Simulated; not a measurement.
# NiS: the cost of one run

Program: an electronic-structure code. Level of theory: DFT PBE+U (U_eff = 6.2 eV on Ni 3d), scalar-relativistic, plane waves, PAW. These are calculated values, not measurements.

These runs use a low cutoff (300 eV) and a coarse mesh on purpose, to show what cheap settings give: their numbers aren't properties of the material.

### 1 The structure to begin with

It takes space group P6_3/mmc (No. 194, hexagonal). Conventional cell: a = 3.425 Å, b = 3.425 Å, c = 5.340 Å, α = 90.00°, β = 90.00°, γ = 120.00°. Ni (site symmetry -3m) is surrounded by 6 S at 2.39 Å and 2 Ni at 2.67 Å. Around S (site symmetry -6m2) lie 6 Ni at 2.39 Å.

Structure file:

```xyz
4
Lattice="3.4250 0.0000 0.0000 -1.7125 2.9661 0.0000 0.0000 0.0000 5.3400" Properties=species:S:1:pos:R:3 pbc="T T T"
Ni    0.0000    0.0000    0.0000
Ni    0.0000    0.0000    2.6700
S     0.0000    1.9774    1.3350
S     1.7125    0.9887    4.0050
```

Starting moments: Ni 2.00 μB.

### 2 First run, at the start cell

Contents of input.yaml:

```yaml
crystal:
  lattice:
    - [3.425, 0.0, 0.0]
    - [-1.7125, 2.966137008, 0.0]
    - [0.0, 0.0, 5.34]
  atoms:
    - { symbol: Ni, position: [0.0, 0.0, 0.0], spin: 2.0 }
    - { symbol: Ni, position: [0.0, 0.0, 0.5], spin: 2.0 }
    - { symbol: S, position: [0.3333333333, 0.6666666667, 0.25] }
    - { symbol: S, position: [0.6666666667, 0.3333333333, 0.75] }
basis:
  ecutwfc: 300
  ecutrho_ratio: 4
kpoints:
  mp_grid: { grid: [5, 5, 3] }
hamiltonian:
  xc: pbe
  hubbard: { sites: [{ species: Ni, l: d, u_eff: 6.2 }] }
scf:
  occupations: { method: gaussian, width: 0.05 }
output:
  forces: true
  stress: true
  eigenvalues: true
  populations: true
  hubbard: { sites: [{ species: Ni, l: d }] }
magnetization:
  spin_polarized: true
```

Started as:

```bash
dft run input.yaml --threads 1 --pin off --max-ram 2560MiB --backend cpu --events-out ev --progress --plain --runs-dir out
```

What time and memory should one allow on 1 thread of Arm Neoverse V1, shared host?

About 38 s, with a peak of 0.48 GiB.
